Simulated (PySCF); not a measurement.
# NiF₅ (-2): ligand-field states, spin distribution, part 2 of 2

PySCF 2.14.0. Atoms count from 0. The steps go on from the part before.

### Step 8. Ligand-field states: state-averaged CASSCF (basis x2c-TZVPall) in water

Job settings and geometry (Å):

```
{"job": {"kind": "lf", "basis": "x2c-TZVPall", "nevpt": true, "solvent": "water"}, "charge": -2, "metal": "Ni", "open_shell": "d7"}
Ni     0.000000     0.000000     0.000000
F      0.000000     0.000000     1.889300
F     -0.000000    -0.000000    -1.947086
F      1.821290     0.000009    -0.078566
F     -0.910653     1.577279    -0.078566
F     -0.910637    -1.577288    -0.078566
```

Level: state-averaged CASSCF of the metal d shell, SC-NEVPT2 on the averaged canonical orbitals, state-interaction spin-orbit coupling.

Standard output:

```text
basis functions 203, electrons 75, active (7e, 5o)
stage 1: DIIS on the effective Fock matrix, level shift 0.30
cycle   1  E = -2005.2716228626  dE = -2.005e+03  max|g| = 4.637e+00
cycle   2  E = -2013.0338698998  dE = -7.762e+00  max|g| = 2.726e+00
cycle   3  E = -2015.0855883728  dE = -2.052e+00  max|g| = 2.446e+00
cycle   4  E = -2015.8103350403  dE = -7.247e-01  max|g| = 8.976e-01
cycle   5  E = -2016.7696695550  dE = -9.593e-01  max|g| = 5.253e-01
cycle   6  E = -2017.1299948768  dE = -3.603e-01  max|g| = 1.423e-01
cycle   7  E = -2017.1559534644  dE = -2.596e-02  max|g| = 2.219e-01
cycle   8  E = -2017.0033438799  dE =  1.526e-01  max|g| = 1.549e-01
cycle   9  E = -2016.8428766347  dE =  1.605e-01  max|g| = 2.419e-01
cycle  10  E = -2016.5976792865  dE =  2.452e-01  max|g| = 3.544e-01
cycle  11  E = -2016.3012214924  dE =  2.965e-01  max|g| = 5.847e-01
cycle  12  E = -2015.1183665844  dE =  1.183e+00  max|g| = 1.281e+00
cycle  13  E = -2014.7581910133  dE =  3.602e-01  max|g| = 1.657e+00
cycle  14  E = -2014.5418335691  dE =  2.164e-01  max|g| = 1.776e+00
cycle  15  E = -2014.4518409957  dE =  8.999e-02  max|g| = 1.867e+00
stage 2: quasi-Newton rotations from the point of smallest gradient
cycle  17  E = -2017.1824751507  dE = -5.248e-02  max|g| = 3.990e-02
cycle  18  E = -2017.1872583678  dE = -4.783e-03  max|g| = 2.185e-02
cycle  19  E = -2017.1882264442  dE = -9.681e-04  max|g| = 9.117e-03
cycle  20  E = -2017.1882551872  dE = -2.874e-05  max|g| = 4.462e-03
cycle  21  E = -2017.1882793062  dE = -2.412e-05  max|g| = 6.842e-04
cycle  22  E = -2017.1882803455  dE = -1.039e-06  max|g| = 2.586e-04
cycle  23  E = -2017.1882805161  dE = -1.707e-07  max|g| = 1.186e-04
cycle  24  E = -2017.1882805272  dE = -1.108e-08  max|g| = 4.238e-05
cycle  25  E = -2017.1882805296  dE = -2.400e-09  max|g| = 7.679e-06
converged average energy = -2017.1882805296

 mult deg   label        CASSCF/cm-1   NEVPT2/cm-1
   4   1   4A2                 0.0           0.0
   4   1   4A1              2781.1        4798.5
   4   1   4A2              2803.0        4898.8
   4   2   4E               4777.7        7493.5
   2   2   2E              16078.8       11118.1
   2   2   2E              21224.8       19351.3
   4   2   4E              12913.1       19994.8
   2   1   2A1             23081.2       22094.3
   2   2   2E              23262.0       23441.7
   2   1   2A2             22970.3       23528.4
   2   1   2A1             22904.5       23541.6
   2   1   2A2             26828.8       24060.2
   2   2   2E              26983.4       24942.2
   4   1   4A2             24490.6       25567.2
   4   2   4E              26128.2       27378.9
   2   1   2A2             29892.8       30689.6
   2   1   2A1             29936.4       30706.1
   2   2   2E              33498.3       33612.2
   2   2   2E              34230.6       37324.1
   2   2   2E              34966.0       38162.6
   2   1   2A2             36572.5       39192.3
   2   1   2A1             37076.0       39975.3
   2   2   2E              38066.2       41162.9
   2   2   2E              36288.0       41340.1
   2   2   2E              39797.6       44272.8
   2   2   2E              50302.4       47835.7
   2   1   2A2             50855.8       49250.9
   2   1   2A1             51385.3       49489.7
   2   1   2A2             51489.2       50672.9
   2   2   2E              52399.6       50873.6
   2   2   2E              77414.1       72270.3
   2   1   2A1             78169.7       72850.0
   2   2   2E              79031.3       73833.2

spin-orbit levels / cm-1
      0.00  x2  4A2 0.98
     85.98  x2  4A2 0.99
   3980.04  x2  4A1 0.52 4A2 0.48
   4639.37  x2  4A1 0.56 4A2 0.43
   5277.48  x2  4A2 0.56 4A1 0.43
   5893.04  x2  4A2 0.51 4A1 0.47
   7143.83  x2  4E 0.95 2E 0.04
   7510.04  x2  4E 0.97
   7773.96  x2  4E 0.99
   8040.35  x2  4E 0.99
  10871.85  x2  2E 0.95 4E 0.05
  11976.54  x2  2E 0.97
  19216.25  x2  4E 0.62 2E 0.30 2A2 0.04
  19490.47  x2  2E 0.99
  19547.67  x2  2E 0.67 4E 0.33
  19911.92  x2  4E 0.98
  20389.27  x2  4E 0.99
  20772.10  x2  4E 0.98
  22094.81  x2  2A1 0.89 2A2 0.08
  23113.44  x2  2E 0.98
  23450.57  x2  2A2 0.42 2A1 0.41 2A2 0.06
  23776.81  x2  2A2 0.47 2E 0.21 2E 0.14
  24171.92  x2  2E 0.63 2E 0.20 2A1 0.08
  24263.36  x2  2A2 0.47 2A1 0.39 2E 0.09
  24595.62  x2  2E 0.60 4A2 0.38
  25044.20  x2  2E 0.42 2A2 0.24 4A2 0.22
  25872.24  x2  4A2 0.71 2E 0.19 4E 0.07
  26275.75  x2  4A2 0.54 2E 0.30 4E 0.15
  27192.52  x2  4E 1.00
  27557.66  x2  4E 0.83 2E 0.09 4A2 0.07
```

Wall time 13 s (1 thread of Arm Neoverse V2, shared host); peak memory 0.67 GiB.

Key values:

| quantity | value |
| --- | --- |
| spin-orbit constant ζ | 682 cm⁻¹ |

Powder susceptibility:

| T (K) | χT (cm³ K/mol) | μ(eff) |
| --- | --- | --- |
| 2 | 1.474 | 3.43 |
| 20 | 1.762 | 3.75 |
| 100 | 2.277 | 4.27 |
| 300 | 2.368 | 4.35 |

### Step 9. Ligand-field states: state-averaged CASSCF (avg hs) in water

Job settings and geometry (Å):

```
{"job": {"kind": "lf", "basis": {"metal": "x2c-TZVPall", "ligand": "x2c-SVPall"}, "nevpt": true, "solvent": "water", "avg": "hs"}, "charge": -2, "metal": "Ni", "open_shell": "d7"}
Ni     0.000000     0.000000     0.000000
F      0.000000     0.000000     1.889300
F     -0.000000    -0.000000    -1.947086
F      1.821290     0.000009    -0.078566
F     -0.910653     1.577279    -0.078566
F     -0.910637    -1.577288    -0.078566
```

Level: state-averaged CASSCF of the metal d shell, SC-NEVPT2 on the averaged canonical orbitals, state-interaction spin-orbit coupling.

Standard output:

```text
basis functions 118, electrons 75, active (7e, 5o)
stage 1: DIIS on the effective Fock matrix, level shift 0.30
cycle   1  E = -2008.7778582438  dE = -2.009e+03  max|g| = 4.296e+00
cycle   2  E = -2014.5840373326  dE = -5.806e+00  max|g| = 2.273e+00
cycle   3  E = -2016.1207261793  dE = -1.537e+00  max|g| = 1.326e+00
cycle   4  E = -2016.2131539140  dE = -9.243e-02  max|g| = 3.805e-01
cycle   5  E = -2016.4077502825  dE = -1.946e-01  max|g| = 2.528e-01
cycle   6  E = -2016.6117740834  dE = -2.040e-01  max|g| = 1.623e-01
cycle   7  E = -2016.5411050863  dE =  7.067e-02  max|g| = 1.619e-01
cycle   8  E = -2016.2214357251  dE =  3.197e-01  max|g| = 3.333e-01
cycle   9  E = -2015.6643489357  dE =  5.571e-01  max|g| = 8.445e-01
cycle  10  E = -2015.0254121706  dE =  6.389e-01  max|g| = 1.175e+00
cycle  11  E = -2014.5298705224  dE =  4.955e-01  max|g| = 1.313e+00
cycle  12  E = -2014.2334882484  dE =  2.964e-01  max|g| = 1.706e+00
cycle  13  E = -2014.0282795140  dE =  2.052e-01  max|g| = 1.841e+00
cycle  14  E = -2013.9572047621  dE =  7.107e-02  max|g| = 1.856e+00
cycle  15  E = -2013.9971972109  dE = -3.999e-02  max|g| = 1.719e+00
stage 2: quasi-Newton rotations from the point of smallest gradient
cycle  17  E = -2016.6236971964  dE = -8.259e-02  max|g| = 7.043e-02
cycle  19  E = -2016.6354516091  dE = -1.175e-02  max|g| = 4.238e-02
cycle  20  E = -2016.6399967813  dE = -4.545e-03  max|g| = 1.806e-02
cycle  21  E = -2016.6405812398  dE = -5.845e-04  max|g| = 7.213e-03
cycle  22  E = -2016.6406242595  dE = -4.302e-05  max|g| = 2.261e-03
cycle  23  E = -2016.6406307037  dE = -6.444e-06  max|g| = 6.935e-04
cycle  24  E = -2016.6406310961  dE = -3.924e-07  max|g| = 1.379e-04
cycle  25  E = -2016.6406311268  dE = -3.078e-08  max|g| = 6.463e-05
cycle  26  E = -2016.6406311320  dE = -5.169e-09  max|g| = 3.924e-05
cycle  27  E = -2016.6406311328  dE = -8.179e-10  max|g| = 9.970e-06
converged average energy = -2016.6406311328

 mult deg   label        CASSCF/cm-1   NEVPT2/cm-1
   4   1   4A2                 0.0           0.0
   4   1   4A1              2777.6        4420.2
   4   1   4A2              2817.8        4502.4
   4   2   4E               4875.8        7111.2
   2   2   2E              16536.2       11671.5
   4   2   4E              13175.5       19213.7
   2   2   2E              21835.5       19795.5
   2   1   2A1             23680.3       22541.0
   2   1   2A1             23559.4       23341.9
   2   2   2E              23808.5       23398.0
   2   1   2A2             23617.5       23562.6
   2   1   2A2             27609.5       24407.1
   2   2   2E              27680.9       24957.3
   4   1   4A2             24939.7       25096.5
   4   2   4E              26830.5       27319.0
   2   1   2A2             30612.1       30670.9
   2   1   2A1             30647.6       30694.7
   2   2   2E              34404.3       33772.0
   2   2   2E              35065.1       37165.7
   2   2   2E              35885.1       37995.1
   2   1   2A2             37308.4       38782.3
   2   1   2A1             37797.6       39506.0
   2   2   2E              38795.7       40702.0
   2   2   2E              36990.7       40826.1
   2   2   2E              40511.1       43772.6
   2   2   2E              51519.5       48074.4
   2   1   2A2             52179.2       49568.7
   2   1   2A1             52700.7       49844.4
   2   1   2A2             52716.2       50578.5
   2   2   2E              53650.5       51147.9
   2   2   2E              79270.9       72621.4
   2   1   2A1             79735.6       73028.0
   2   2   2E              80920.4       74336.1

spin-orbit levels / cm-1
      0.00  x2  4A2 0.98
     90.15  x2  4A2 0.99
   3588.72  x2  4A1 0.51 4A2 0.48
   4257.69  x2  4A1 0.55 4A2 0.45
   4908.79  x2  4A2 0.54 4A1 0.45
   5542.06  x2  4A2 0.51 4A1 0.47
   6791.26  x2  4E 0.96
   7144.86  x2  4E 0.97
   7408.35  x2  4E 0.99
   7683.67  x2  4E 0.98
  11388.43  x2  2E 0.96 4E 0.03
  12535.05  x2  2E 0.98
  18547.51  x2  4E 0.94
  19148.84  x2  4E 0.98
  19629.04  x2  4E 0.98
  19887.84  x2  2E 0.93 4E 0.04
  19941.39  x2  2E 0.99
  20028.94  x2  4E 0.97
  22549.73  x2  2A1 0.85 2A2 0.09
  23069.89  x2  2E 0.98
  23351.50  x2  2A1 0.56 2A2 0.31 2E 0.04
  23920.49  x2  2E 0.38 2A2 0.31 2E 0.15
  24129.94  x2  2E 0.34 2A2 0.21 2E 0.20
  24241.16  x2  2A2 0.44 2E 0.19 2A1 0.16
  24386.35  x2  4A2 0.51 2E 0.47
  25012.27  x2  4A2 0.49 2A2 0.28 2E 0.11
  25643.58  x2  2E 0.41 4A2 0.38 2A2 0.10
  26060.87  x2  4A2 0.43 2E 0.43 4E 0.14
  27137.64  x2  4E 1.00
  27500.17  x2  4E 0.85 2E 0.09 4A2 0.05
```

It took 5.2 s on 1 thread of Arm Neoverse V2, shared host; peak memory 0.56 GiB.

In short:

| quantity | value |
| --- | --- |
| spin-orbit constant ζ | 694 cm⁻¹ |

Powder susceptibility:

| T (K) | χT (cm³ K/mol) | μ(eff) |
| --- | --- | --- |
| 2 | 1.500 | 3.46 |
| 20 | 1.782 | 3.77 |
| 100 | 2.314 | 4.30 |
| 300 | 2.413 | 4.39 |

### Step 10. Ligand field across the series

From the NEVPT2 states (cm⁻¹; the spread is that of the fitted one-electron ligand-field levels):

| step | setting | ground state | next state | orbital spread | Racah B | ζ | μ(eff), 300 K |
| --- | --- | --- | --- | --- | --- | --- | --- |
| 3 | as given | 4A2 | 4A1 at 4798 | 14225 | 1139 | 682 | 4.34 |
| 8 | basis x2c-TZVPall | 4A2 | 4A1 at 4798 | 13787 | 1132 | 682 | 4.35 |
| 9 | avg hs | 4A2 | 4A1 at 4420 | 13489 | 1146 | 694 | 4.39 |

### Step 11. What came out

What follows sums up all 2 parts.

```
                                                                 quantity                 value
                                                              point group                   C3v
                                     rotational constants (main isotopes)  2.67, 2.16, 2.15 GHz
           spin-orbit constant ζ (step 3, state-averaged CASSCF in water)              682 cm⁻¹
ground multiplicity, μ(eff) at 300 K (step 3, 5 donors at 1.82 to 1.95 Å)            4, 4.34 μB
ground multiplicity, μ(eff) at 300 K (step 8, 5 donors at 1.82 to 1.95 Å)            4, 4.35 μB
ground multiplicity, μ(eff) at 300 K (step 9, 5 donors at 1.82 to 1.95 Å)            4, 4.39 μB
```

What this shows: Relaxing lowered the energy by 0.118 eV in 4 steps; the close pair that moved most is Ni0–F2, from 1.843 to 1.947 Å. In step 3, χT goes from 1.47 at 2 K to 2.36 cm³ K/mol at 300 K, as higher levels fill or mix in. The spread of the ligand-field levels runs from 13489 cm⁻¹ (avg hs) to 14225 cm⁻¹ (as given); μ(eff) at 300 K: 4.34 to 4.39 μB.
